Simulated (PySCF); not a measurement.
# C3N3Yb (Yb(CN)3): the cost of one run

The runs use PySCF 2.14.0; BP86, Yb lcecp-1-SVP with ECP59, C def2-SVP, N def2-SVP; scalar-relativistic core potentials, no spin–orbit coupling.

3 further runs of the same task are left out: 2 for a known fault of the program, 1 that didn't finish.

### 1 The system as given

7 atoms, charge 0, spin multiplicity 1.

Bond lengths: Yb1–C2 2.301 Å, Yb1–C4 2.301 Å, Yb1–C6 2.301 Å, C2–N3 1.181 Å, C4–N5 1.181 Å, C6–N7 1.181 Å. Angles: C2–Yb1–C4 120.0°, C2–Yb1–C6 120.0°, C4–Yb1–C6 120.0°, Yb1–C2–N3 180.0°, Yb1–C4–N5 180.0°, Yb1–C6–N7 180.0°.

Coordinates:

```xyz
7
charge 0, multiplicity 1
Yb    0.0000    0.0000    0.0000
C     2.3011    0.0000    0.0000
N     3.4821    0.0000    0.0000
C    -1.1506    1.9929    0.0000
N    -1.7410    3.0156    0.0000
C    -1.1506   -1.9928    0.0000
N    -1.7410   -3.0155    0.0000
```

Formal oxidation states: Yb +3. Each metal's 13 4f electrons lie in its core potential, so multiplicities, spins and levels count the valence alone. An earlier session relaxed this geometry at BP86, Yb lcecp-1-SVP with ECP59, C def2-SVP, N def2-SVP (singlet, point group D3h).

Its energy there is -317.807068 Eh.

### 2 Atoms moved at random, σ = 0.03 Å

Contents of run.py (the lines that set the calculation):

```python
mol = gto.M(atom='''
Yb    -0.09072    -0.04014    -0.01476
C      2.24914     0.00436     0.00650
N      3.49353     0.01494     0.04301
C     -1.14031     2.00503     0.00635
N     -1.66266     3.02799    -0.03767
C     -1.13705    -1.98313     0.01687
N     -1.71192    -3.02905    -0.02031''',
    basis={'Yb': 'lcecp-1-SVP', 'C': 'def2-SVP', 'N': 'def2-SVP'},
    ecp={'Yb': 'lcecp-1-SVP'},
    charge=0, spin=0)
mf = dft.RKS(mol, xc='B88,P86')
mf.grids.atom_grid = (50, 194)  # f atoms: unpruned, at least (60, 302)
mf = mf.density_fit()  # fitting sets: Yb AutoAux, C def2-universal-JKFIT, N def2-universal-JKFIT
mf.conv_tol = 1e-08; mf.max_cycle = 55
mf.kernel(dm0)  # dm0: the density of the relaxed state
```

On the command line:

```sh
> OMP_NUM_THREADS=2 python run.py
```

**Question.** How long does this run take on 2 threads of Arm Neoverse V2, shared host?

About 5.5 s.
